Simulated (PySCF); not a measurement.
# C2H2Br2 (vinylidene bromide): levels of theory compared

Wanted: a comparison of 4 runs (MP2/STO-3G, MP2/def2-SVP, MP2/def2-TZVP, MP2/def2-TZVPP) of C2H2Br2 (vinylidene bromide). The job is set up through a Python script.

The calculation is run with PySCF 2.14.0.

## (1) Starting point

C2H2Br2 has 6 atoms, charge 0, and is taken as a singlet. SMILES: `C=C(Br)Br`. The coordinates come from a GFN2-xTB relaxation.

Bond lengths: C1–C2 1.320 Å, C2–Br3 1.895 Å, C2–Br4 1.894 Å, C1–H5 1.076 Å, C1–H6 1.076 Å. Angles: C1–C2–Br3 123.0°, C1–C2–Br4 123.1°, Br3–C2–Br4 113.9°, C2–C1–H5 121.1°, C2–C1–H6 121.1°, H5–C1–H6 117.8°.

## (2) A single-point energy at MP2/STO-3G (run 1)

File job.py:

```python
from pyscf import gto, mp

mol = gto.Mole()
mol.atom = [
    ('C', (0.604780, 0.472140, 0.285880)),
    ('C', (-0.369750, -0.288910, -0.174780)),
    ('Br', (-2.007070, 0.409750, -0.823490)),
    ('Br', (-0.258880, -2.178610, -0.246970)),
    ('H', (0.508290, 1.543710, 0.311850)),
    ('H', (1.522620, 0.041920, 0.647520)),
]
mol.max_memory = 1860
mol.basis = 'sto-3g'
mol.charge = 0
mol.verbose = 4
mol.build()

calc0 = mol.RHF()
calc0.conv_tol = 1e-10
calc0.kernel()
if not calc0.converged:
    calc0 = calc0.newton().run(calc0.mo_coeff, calc0.mo_occ)

pt = mp.MP2(calc0, frozen=20).run()
e_final = pt.e_tot
print(f'total energy: {e_final:.8f} hartree')
```

Run with:

```console
$ OMP_NUM_THREADS=1 python job.py
```

Output:

```text
PySCF version 2.14.0

[... 60 lines left out ...]
converged SCF energy = -5165.26307978605
[... 1 line left out ...]
******** <class 'pyscf.mp.mp2.RMP2'> ********
nocc = 22, nmo = 28
frozen orbitals 20
E(RMP2) = -5165.40512997298  E_corr = -0.142050186924005
E(SCS-RMP2) = -5165.4129840377  E_corr = -0.149904251652774
E_corr(same-spin) = -0.0237184299877289
E_corr(oppo-spin) = -0.118331756936276
total energy: -5165.40512997 hartree
```

It took 1.5 s on 1 thread of Arm Neoverse N1, shared host; peak memory 0.12 GiB.

## (3) The energy at MP2/def2-SVP (run 2)

File job.py:

```python
from pyscf import gto, scf, mp

mol = gto.M(
    atom='''
C      0.604780     0.472140     0.285880
C     -0.369750    -0.288910    -0.174780
Br    -2.007070     0.409750    -0.823490
Br    -0.258880    -2.178610    -0.246970
H      0.508290     1.543710     0.311850
H      1.522620     0.041920     0.647520
''',
    verbose=3,
    max_memory=1860,
    basis='def2-svp',
    charge=0,
)

mf = scf.RHF(mol)
mf.conv_tol = 1e-10
mf.kernel()
if not mf.converged:
    mf = mf.newton().run(mf.mo_coeff, mf.mo_occ)

pt = mp.MP2(mf, frozen=20).run()
etot = pt.e_tot
print(f'total energy: {etot:.8f} hartree')
```

Run with:

```console
$ OMP_NUM_THREADS=1 python job.py
```

Output:

```text
converged SCF energy = -5221.00133140829
E(RMP2) = -5221.72966387838  E_corr = -0.728332470089884
E(SCS-RMP2) = -5221.68824669165  E_corr = -0.686915283362206
total energy: -5221.72966388 hartree
```

Wall time 4.8 s (1 thread of Arm Neoverse N1, shared host); peak memory 0.28 GiB.

Run 3 isn't shown in full; the table further down has it.

## (4) The energy at MP2/def2-TZVPP (run 4)

File job.py:

```python
from pyscf import gto, mp

mol = gto.Mole()
mol.atom = '''
C      0.604780     0.472140     0.285880
C     -0.369750    -0.288910    -0.174780
Br    -2.007070     0.409750    -0.823490
Br    -0.258880    -2.178610    -0.246970
H      0.508290     1.543710     0.311850
H      1.522620     0.041920     0.647520
'''
mol.max_memory = 1860
mol.spin = 0
mol.basis = 'def2-tzvpp'
mol.verbose = 4
mol.build()

mf = mol.RHF()
mf.conv_tol = 1e-10
mf.kernel()
if not mf.converged:
    mf = mf.newton().run(mf.mo_coeff, mf.mo_occ)

pt = mp.MP2(mf, frozen=20).run()
energy = pt.e_tot
print('Final energy', energy)
```

Run with:

```console
$ OMP_NUM_THREADS=1 python job.py
```

Output:

```text
PySCF version 2.14.0

[... 64 lines left out ...]
converged SCF energy = -5221.72270603496
[... 1 line left out ...]
******** <class 'pyscf.mp.mp2.RMP2'> ********
nocc = 22, nmo = 166
frozen orbitals 20
E(RMP2) = -5222.59834228702  E_corr = -0.875636252060242
E(SCS-RMP2) = -5222.55732522667  E_corr = -0.834619191716551
E_corr(same-spin) = -0.249397281641238
E_corr(oppo-spin) = -0.626238970419004
Final energy -5222.598342287016
```

Wall time 35 s (1 thread of Arm Neoverse N1, shared host); peak memory 1.7 GiB.

## (5) All runs side by side

```
run           level   energy (Eh)  dipole moment (D) of the reference  HOMO energy (eV)  LUMO energy (eV)  wall time
  1      MP2/STO-3G  -5165.405130                                1.36             -7.88              7.68      1.5 s
  2    MP2/def2-SVP  -5221.729664                                1.62             -9.98              3.41      4.8 s
  3   MP2/def2-TZVP  -5222.592084                                1.64            -10.01              2.97       26 s
  4  MP2/def2-TZVPP  -5222.598342                                1.64            -10.01              2.97       35 s
```

Convergence of the dipole moment (Hartree–Fock density) of singlet C2H2Br2 with the basis set, against the last point:

```
 basis set  from the last (D)  wall time
    STO-3G            -0.2777      1.5 s
  def2-SVP            -0.0263      4.8 s
 def2-TZVP            +0.0001       26 s
def2-TZVPP            +0.0000       35 s
```

Convergence of the HOMO energy (Hartree–Fock orbitals) of singlet C2H2Br2 with the basis set, against the last point:

```
 basis set  from the last (eV)  wall time
    STO-3G             +2.1327      1.5 s
  def2-SVP             +0.0283      4.8 s
 def2-TZVP             -0.0004       26 s
def2-TZVPP             +0.0000       35 s
```

## (6) Summary of results

| quantity | value |
| --- | --- |
| run 4: total energy | -5222.59834 Eh |
| run 4: dipole moment (Hartree–Fock density) | 1.64 D |
| run 4: HOMO energy (Hartree–Fock orbitals) | -10.01 eV |
| run 4: LUMO energy (Hartree–Fock orbitals) | 2.97 eV |
| run 4: HOMO–LUMO gap (Hartree–Fock orbitals) | 12.98 eV |
| run 4: correlation energy (20 core orbitals frozen) | -875.6 mEh |

In words: For the dipole moment (Hartree–Fock density) of singlet C2H2Br2 to stay within 0.05 D of the last point, def2-SVP is the first point of the series from which all later ones do (4.8 s against 35 s). For the HOMO energy (Hartree–Fock orbitals) of singlet C2H2Br2 to stay within 0.1 eV of the last point, def2-SVP is the first point of the series from which all later ones do (4.8 s against 35 s). In run 1 the basis is minimal, so the values are rough. All runs together took 68 s, the longest 35 s.
